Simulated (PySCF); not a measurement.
# [La(Cp)2]+: forces at shaken geometries

How stiff is [La(Cp)2]+? Its atoms are displaced at random by several amounts. The structure is generated, not taken from experiment.

The runs use PySCF 2.14.0; PBE0, La lcecp-1-SVP with ECP46, C def2-SVP, H def2-SVP; scalar-relativistic core potentials, no spin–orbit coupling.

1 further run of the same task is left out (for a known fault of the program).

### Step 1. Starting geometry

21 atoms, charge 1, spin multiplicity 1.

Bond lengths: La1–C2 2.784 Å, La1–C3 2.784 Å, La1–C4 2.784 Å, La1–C5 2.784 Å, La1–C6 2.784 Å, La1–C12 2.784 Å, La1–C13 2.784 Å, La1–C14 2.784 Å, La1–C15 2.784 Å, La1–C16 2.784 Å, C2–C3 1.419 Å, C2–C6 1.419 Å, C2–H7 1.092 Å, C3–C4 1.419 Å, C3–H8 1.092 Å, C4–C5 1.419 Å, C4–H9 1.092 Å, C5–C6 1.419 Å and more. Angles: C2–La1–C3 29.5°, C2–La1–C4 48.7°, C2–La1–C5 48.7°, C2–La1–C6 29.5°, C2–La1–C12 180.0°, C2–La1–C13 150.5°, C2–La1–C14 131.3°, C2–La1–C15 131.3°, C2–La1–C16 150.5°, C3–La1–C4 29.5°, C3–La1–C5 48.7°, C3–La1–C6 48.7°, C3–La1–C12 150.5°, C3–La1–C13 131.3°, C3–La1–C14 131.3°, C3–La1–C15 150.5°, C3–La1–C16 180.0°, C4–La1–C5 29.5° and more.

Coordinates:

```
La    0.0000    0.0000    0.0000
C     0.0000    1.2067    2.5084
C    -1.1476    0.3729    2.5084
C    -0.7093   -0.9762    2.5084
C     0.7093   -0.9762    2.5084
C     1.1476    0.3729    2.5084
H     0.0000    2.2971    2.5729
H    -2.1847    0.7098    2.5729
H    -1.3502   -1.8584    2.5729
H     1.3502   -1.8584    2.5729
H     2.1847    0.7098    2.5729
C     0.0000   -1.2067   -2.5084
C    -1.1476   -0.3729   -2.5084
C    -0.7093    0.9762   -2.5084
C     0.7093    0.9762   -2.5084
C     1.1476   -0.3729   -2.5084
H     0.0000   -2.2971   -2.5729
H    -2.1847   -0.7098   -2.5729
H    -1.3502    1.8584   -2.5729
H     1.3502    1.8584   -2.5729
H     2.1847   -0.7098   -2.5729
```

Formal oxidation states: La +3. Ligands: Cp is cyclopentadienyl. The 4f shell is empty and lies in the core potential. An earlier session relaxed this geometry at PBE0, La lcecp-1-SVP with ECP46, C def2-SVP, H def2-SVP (singlet, point group D5d). Its vibrations showed it to be a saddle point, relaxed within its symmetry.

Its energy there is -417.778463 Eh.

### Step 2. Atoms moved at random, σ = 0.1 Å

Contents of run.py (the lines that set the calculation):

```python
mol = gto.M(atom='''
La    -0.00122    -0.02635    -0.09027
C      0.05941     1.20742     2.58646
C     -1.13858     0.32341     2.57239
C     -0.48369    -0.93477     2.66282
C      0.86088    -0.93871     2.32854
C      1.00363     0.41059     2.33311
H     -0.01711     2.46141     2.57638
H     -2.31860     0.77230     2.76190
H     -1.31398    -2.09980     2.49465
H      1.35485    -1.68428     2.48314
H      2.10128     0.60523     2.72419
C     -0.12609    -1.23924    -2.24097
C     -1.19297    -0.29348    -2.58129
C     -0.66907     0.89836    -2.69648
C      0.71380     0.93923    -2.54363
C      1.17872    -0.48305    -2.51957
H     -0.20252    -2.32166    -2.46331
H     -2.20923    -0.63772    -2.57129
H     -1.21277     1.80585    -2.61948
H      1.41559     1.94249    -2.61961
H      2.19766    -0.70723    -2.57768''',
    basis={'La': 'lcecp-1-SVP', 'C': 'def2-SVP', 'H': 'def2-SVP'},
    ecp={'La': 'lcecp-1-SVP'},
    charge=1, spin=0)
mf = dft.RKS(mol, xc='PBE0')
mf.grids.atom_grid = (50, 194)  # f atoms: unpruned, at least (60, 302)
mf = mf.density_fit()  # fitting sets: La AutoAux, C def2-universal-JKFIT, H def2-universal-JKFIT
mf.conv_tol = 1e-08; mf.max_cycle = 55
mf.kernel(dm0)  # dm0: the density of the relaxed state
```

Started as:

```sh
$ OMP_NUM_THREADS=4 python run.py
```

Log:

```text
init E= -417.021259405075
  HOMO = -0.540172043085088  LUMO = -0.40029113267498  gap/eV = 3.80635
cycle= 1 E= -417.42805020743  delta_E= -0.407  |g|= 0.53  |ddm|=  1.9
  HOMO = -0.295218314219966  LUMO = -0.222277183366382  gap/eV = 1.98483
cycle= 2 E= -417.316827413945  delta_E= 0.111  |g|= 0.837  |ddm|= 1.97
  HOMO = -0.380699345320557  LUMO = -0.235232978757116  gap/eV = 3.95834
cycle= 3 E= -417.514512460705  delta_E= -0.198  |g|= 0.0965  |ddm|= 1.17
  HOMO = -0.38588798142039  LUMO = -0.246163052034971  gap/eV = 3.80211
cycle= 4 E= -417.516736594414  delta_E= -0.00222  |g|= 0.0356  |ddm|= 0.214
  HOMO = -0.386620596268149  LUMO = -0.24419937951656  gap/eV = 3.87548
cycle= 5 E= -417.517067230491  delta_E= -0.000331  |g|= 0.00999  |ddm|= 0.0731
  HOMO = -0.38681159631794  LUMO = -0.244022270618707  gap/eV = 3.88550
cycle= 6 E= -417.517090187627  delta_E= -2.3e-05  |g|= 0.00451  |ddm|= 0.0256
  HOMO = -0.386791353948396  LUMO = -0.244236445466399  gap/eV = 3.87912
cycle= 7 E= -417.517095835017  delta_E= -5.65e-06  |g|= 0.00126  |ddm|= 0.0091
  HOMO = -0.386819738338052  LUMO = -0.244250083836544  gap/eV = 3.87952
cycle= 8 E= -417.517096269128  delta_E= -4.34e-07  |g|= 0.000371  |ddm|= 0.00212
  HOMO = -0.386811804168236  LUMO = -0.244228431955488  gap/eV = 3.87989
cycle= 9 E= -417.517096321233  delta_E= -5.21e-08  |g|= 0.000158  |ddm|= 0.000976
  HOMO = -0.386809809107066  LUMO = -0.244225032980266  gap/eV = 3.87993
cycle= 10 E= -417.517096329022  delta_E= -7.79e-09  |g|= 5.18e-05  |ddm|= 0.000369
  HOMO = -0.38681136320631  LUMO = -0.244229075124755  gap/eV = 3.87986
Extra cycle  E= -417.517096328204  delta_E= 8.18e-10  |g|= 8.1e-05  |ddm|= 0.000228
converged SCF energy = -417.517096328204
```

Run time: 1.8 min. Hardware: 4 threads of Intel Xeon 6975P-C (Granite Rapids), shared host.

Result: E = -417.517096 Eh (+7.112 eV from the relaxed state), HOMO -10.53 eV, LUMO -6.65 eV, Mulliken charge on La1 +1.24 e, largest force component 14.505 eV/Å. The large-core potential holds the 4f shell empty.

| atom | Fx | Fy | Fz (eV/Å) |
| --- | --- | --- | --- |
| La1 | -0.497 | 0.654 | 2.060 |
| C2 | -9.146 | 7.366 | -0.150 |
| C3 | -1.295 | 2.459 | 1.214 |
| C4 | -7.094 | -5.787 | -2.322 |
| C5 | -9.113 | 6.548 | -0.969 |
| C6 | 14.505 | -0.405 | 1.098 |
| H7 | 0.604 | -3.758 | 0.311 |
| H8 | 3.638 | -1.972 | -0.538 |
| H9 | 2.679 | 3.561 | 0.964 |
| H10 | 7.106 | -8.766 | 1.518 |
| H11 | -1.478 | 0.819 | -1.614 |
| C12 | 2.538 | 0.249 | -3.943 |
| C13 | 0.017 | -5.560 | 1.429 |
| C14 | 0.479 | 4.795 | 0.698 |
| C15 | 4.323 | -0.739 | -0.885 |
| C16 | -5.372 | 2.813 | 1.175 |
| H17 | -0.013 | 0.286 | 0.496 |
| H18 | -0.841 | 0.188 | -0.148 |
| H19 | -0.947 | 1.142 | -0.649 |
| H20 | -1.870 | -2.774 | 0.111 |
| H21 | 1.778 | -1.118 | 0.144 |

### Step 3. Atoms moved at random, σ = 0.1 Å

Contents of run.py (the lines that set the calculation):

```python
mol = gto.M(atom='''
La    -0.01357    -0.05252     0.12762
C     -0.06684     1.23576     2.39136
C     -1.18458     0.48700     2.63598
C     -0.68292    -1.11191     2.45976
C      0.85309    -1.01993     2.68914
C      1.07849     0.26253     2.46508
H      0.04982     2.32974     2.48358
H     -2.23481     0.60738     2.64781
H     -1.46200    -1.85742     2.67742
H      1.08588    -1.71924     2.59642
H      2.21937     0.83396     2.54820
C      0.13516    -1.24198    -2.43731
C     -1.22047    -0.34513    -2.54282
C     -0.77258     0.91589    -2.54046
C      0.68432     0.86874    -2.67803
C      1.35478    -0.33594    -2.49039
H      0.13659    -2.44777    -2.62102
H     -2.32947    -0.50520    -2.68106
H     -1.20855     1.91371    -2.41040
H      1.35574     1.76313    -2.67448
H      2.22254    -0.58080    -2.64641''',
    basis={'La': 'lcecp-1-SVP', 'C': 'def2-SVP', 'H': 'def2-SVP'},
    ecp={'La': 'lcecp-1-SVP'},
    charge=1, spin=0)
mf = dft.RKS(mol, xc='PBE0')
mf.grids.atom_grid = (50, 194)  # f atoms: unpruned, at least (60, 302)
mf = mf.density_fit()  # fitting sets: La AutoAux, C def2-universal-JKFIT, H def2-universal-JKFIT
mf.conv_tol = 1e-08; mf.max_cycle = 55
mf.kernel(dm0)  # dm0: the density of the relaxed state
```

Started as:

```sh
$ OMP_NUM_THREADS=4 python run.py
```

Log:

```text
init E= -417.116862520205
  HOMO = -0.456238860420697  LUMO = -0.329708156312771  gap/eV = 3.44308
cycle= 1 E= -417.315128134098  delta_E= -0.198  |g|= 0.49  |ddm|= 2.13
  HOMO = -0.305505579832682  LUMO = -0.225555335170411  gap/eV = 2.17556
cycle= 2 E= -417.237576754446  delta_E= 0.0776  |g|= 0.725  |ddm|= 1.52
  HOMO = -0.352924725933407  LUMO = -0.239285884926356  gap/eV = 3.09227
cycle= 3 E= -417.378637354366  delta_E= -0.141  |g|= 0.102  |ddm|= 0.937
  HOMO = -0.354498441808278  LUMO = -0.242834060893429  gap/eV = 3.03854
cycle= 4 E= -417.381293377207  delta_E= -0.00266  |g|= 0.0366  |ddm|=  0.2
  HOMO = -0.354790370885633  LUMO = -0.243197083100909  gap/eV = 3.03661
cycle= 5 E= -417.381648606428  delta_E= -0.000355  |g|= 0.0099  |ddm|= 0.0574
  HOMO = -0.354832416928046  LUMO = -0.242802517965333  gap/eV = 3.04849
cycle= 6 E= -417.381674610269  delta_E= -2.6e-05  |g|= 0.00368  |ddm|= 0.0189
  HOMO = -0.354739873238731  LUMO = -0.242839510275169  gap/eV = 3.04496
cycle= 7 E= -417.381678721585  delta_E= -4.11e-06  |g|= 0.00138  |ddm|= 0.00733
  HOMO = -0.354800749961141  LUMO = -0.242911799673827  gap/eV = 3.04465
cycle= 8 E= -417.381679356677  delta_E= -6.35e-07  |g|= 0.000404  |ddm|= 0.00283
  HOMO = -0.354781178877413  LUMO = -0.242892521661559  gap/eV = 3.04465
cycle= 9 E= -417.381679446471  delta_E= -8.98e-08  |g|= 0.000192  |ddm|= 0.00144
  HOMO = -0.354773484772478  LUMO = -0.24288712241291  gap/eV = 3.04458
cycle= 10 E= -417.381679461794  delta_E= -1.53e-08  |g|= 6.19e-05  |ddm|= 0.000488
  HOMO = -0.354776865759408  LUMO = -0.24289069010617  gap/eV = 3.04458
cycle= 11 E= -417.38167946365  delta_E= -1.86e-09  |g|= 1.78e-05  |ddm|= 0.000171
  HOMO = -0.354775203863614  LUMO = -0.242889457675309  gap/eV = 3.04457
Extra cycle  E= -417.38167946369  delta_E= -3.94e-11  |g|= 2.5e-05  |ddm|= 8.73e-05
converged SCF energy = -417.38167946369
```

It took 1.9 min on 4 threads of Intel Xeon 6975P-C (Granite Rapids), shared host.

Read off: E = -417.381679 Eh (+10.797 eV from the relaxed state), HOMO -9.65 eV, LUMO -6.61 eV, Mulliken charge on La1 +1.27 e, largest force component 34.812 eV/Å. The large-core potential holds the 4f shell empty.

| atom | Fx | Fy | Fz (eV/Å) |
| --- | --- | --- | --- |
| La1 | -0.093 | -0.571 | -2.789 |
| C2 | 1.353 | -0.993 | 2.106 |
| C3 | 1.843 | -5.906 | -1.638 |
| C4 | 0.136 | 5.249 | 2.052 |
| C5 | -19.316 | 31.706 | 2.344 |
| C6 | 5.645 | 7.086 | 0.758 |
| H7 | 0.073 | -0.366 | -0.236 |
| H8 | -1.346 | 0.910 | 0.180 |
| H9 | 0.635 | -0.368 | 0.009 |
| H10 | 14.290 | -34.812 | -3.669 |
| H11 | -3.141 | -1.936 | -0.475 |
| C12 | -1.788 | -1.432 | -0.546 |
| C13 | 1.718 | -4.318 | 0.490 |
| C14 | 4.114 | 2.791 | 0.044 |
| C15 | 1.717 | 3.271 | 1.844 |
| C16 | -15.721 | 0.682 | 0.914 |
| H17 | -0.042 | 3.114 | 0.567 |
| H18 | 1.247 | -0.969 | 0.434 |
| H19 | -0.640 | -0.337 | -0.575 |
| H20 | -0.894 | 0.006 | -0.309 |
| H21 | 10.209 | -2.807 | -1.505 |

### Step 4. Atoms moved at random, σ = 0.06 Å

Contents of run.py (the lines that set the calculation):

```python
mol = gto.M(atom='''
La    -0.06924    -0.08379     0.09715
C      0.09332     1.16837     2.54021
C     -1.18863     0.45102     2.42876
C     -0.73542    -1.01302     2.57080
C      0.64511    -1.02974     2.54784
C      1.06409     0.38364     2.48788
H     -0.00168     2.43361     2.56921
H     -2.26336     0.63755     2.45971
H     -1.30612    -1.87199     2.45546
H      1.36026    -1.85415     2.63564
H      2.02837     0.69857     2.55535
C      0.08684    -1.14248    -2.59282
C     -1.13864    -0.42236    -2.47919
C     -0.60400     0.89416    -2.46079
C      0.65649     1.07239    -2.54736
C      1.23413    -0.35891    -2.56725
H      0.01421    -2.35278    -2.62507
H     -2.19713    -0.65683    -2.53252
H     -1.28483     1.86511    -2.44631
H      1.31692     1.84933    -2.49672
H      2.28933    -0.66769    -2.59999''',
    basis={'La': 'lcecp-1-SVP', 'C': 'def2-SVP', 'H': 'def2-SVP'},
    ecp={'La': 'lcecp-1-SVP'},
    charge=1, spin=0)
mf = dft.RKS(mol, xc='PBE0')
mf.grids.atom_grid = (50, 194)  # f atoms: unpruned, at least (60, 302)
mf = mf.density_fit()  # fitting sets: La AutoAux, C def2-universal-JKFIT, H def2-universal-JKFIT
mf.conv_tol = 1e-08; mf.max_cycle = 55
mf.kernel(dm0)  # dm0: the density of the relaxed state
```

Started as:

```sh
$ OMP_NUM_THREADS=4 python run.py
```

Log:

```text
init E= -417.545979289886
  HOMO = -0.434722831181375  LUMO = -0.290493815319397  gap/eV = 3.92467
cycle= 1 E= -417.626402221959  delta_E= -0.0804  |g|= 0.239  |ddm|= 1.32
  HOMO = -0.350718552094801  LUMO = -0.233920186615405  gap/eV = 3.17825
cycle= 2 E= -417.611400344777  delta_E= 0.015  |g|= 0.343  |ddm|= 0.92
  HOMO = -0.369904930009106  LUMO = -0.23650162556562  gap/eV = 3.63009
cycle= 3 E= -417.643549302694  delta_E= -0.0321  |g|= 0.053  |ddm|= 0.562
  HOMO = -0.372662775789482  LUMO = -0.239062992653514  gap/eV = 3.63544
cycle= 4 E= -417.644215583843  delta_E= -0.000666  |g|= 0.0188  |ddm|= 0.11
  HOMO = -0.372000812935372  LUMO = -0.23897859742646  gap/eV = 3.61972
cycle= 5 E= -417.644309628014  delta_E= -9.4e-05  |g|= 0.00493  |ddm|= 0.0333
  HOMO = -0.372105559721208  LUMO = -0.238602391518087  gap/eV = 3.63281
cycle= 6 E= -417.644316228195  delta_E= -6.6e-06  |g|= 0.00235  |ddm|= 0.0117
  HOMO = -0.372137775443424  LUMO = -0.238801710286448  gap/eV = 3.62826
cycle= 7 E= -417.644317997862  delta_E= -1.77e-06  |g|= 0.000561  |ddm|= 0.00549
  HOMO = -0.372147792094983  LUMO = -0.238820361022608  gap/eV = 3.62802
cycle= 8 E= -417.644318097661  delta_E= -9.98e-08  |g|= 0.00024  |ddm|= 0.00145
  HOMO = -0.372140635220841  LUMO = -0.238799528225203  gap/eV = 3.62840
cycle= 9 E= -417.64431811806  delta_E= -2.04e-08  |g|= 8.51e-05  |ddm|= 0.000656
  HOMO = -0.372136280449114  LUMO = -0.238799423786811  gap/eV = 3.62828
cycle= 10 E= -417.644318120521  delta_E= -2.46e-09  |g|= 3.05e-05  |ddm|= 0.000215
  HOMO = -0.372139270633356  LUMO = -0.238802622098867  gap/eV = 3.62828
Extra cycle  E= -417.6443181203  delta_E= 2.21e-10  |g|= 4.57e-05  |ddm|= 0.000137
converged SCF energy = -417.6443181203
```

Run time: 85 s. Hardware: 4 threads of Intel Xeon 6975P-C (Granite Rapids), shared host.

It gives: E = -417.644318 Eh (+3.650 eV from the relaxed state), HOMO -10.13 eV, LUMO -6.50 eV, Mulliken charge on La1 +1.24 e, largest force component 10.684 eV/Å. The large-core potential holds the 4f shell empty.

| atom | Fx | Fy | Fz (eV/Å) |
| --- | --- | --- | --- |
| La1 | 0.103 | -0.065 | -2.198 |
| C2 | -10.684 | 9.419 | -0.154 |
| C3 | 2.068 | -3.815 | 0.929 |
| C4 | 0.058 | 4.147 | -0.737 |
| C5 | 1.029 | 1.525 | 0.047 |
| C6 | 5.157 | -7.249 | 0.472 |
| H7 | 0.873 | -3.757 | -0.092 |
| H8 | 0.153 | 0.856 | 0.164 |
| H9 | -1.687 | -1.806 | 0.224 |
| H10 | -0.263 | -0.076 | -0.035 |
| H11 | 3.355 | 0.766 | 0.188 |
| C12 | -1.180 | -5.551 | 0.393 |
| C13 | 2.175 | 1.085 | 0.304 |
| C14 | -9.918 | 4.280 | 0.301 |
| C15 | 7.109 | -5.521 | 0.464 |
| C16 | -0.974 | 2.452 | 0.321 |
| H17 | 0.666 | 2.837 | -0.080 |
| H18 | 0.022 | -0.441 | -0.169 |
| H19 | 0.952 | -1.971 | -0.020 |
| H20 | 1.363 | 2.825 | -0.133 |
| H21 | -0.378 | 0.059 | -0.191 |

### Step 5. The displacements side by side

| σ (Å) | energy rise (eV) | harmonic estimate −½ F·u (eV) | largest force component (eV/Å) |
| --- | --- | --- | --- |
| 0.1 | 7.112 | 6.760 | 14.51 |
| 0.1 | 10.797 | 11.163 | 34.81 |
| 0.06 | 3.650 | 3.628 | 10.68 |

Every displacement raises the energy. For a harmonic well the rise equals −½ F·u; the two differ by at most 5 % here (a move with σ = 0.1 Å), from anharmonicity, the grid and the small forces left at the relaxed point. The largest moves cost over 1 eV, far outside the harmonic range, so agreement there can come from errors that cancel between squeezed and stretched bonds. These are double-zeta-type bases without diffuse functions. Spin–orbit coupling is left out. The core potential fixes the 4f count, so no charge can pass from the ligands into that shell.
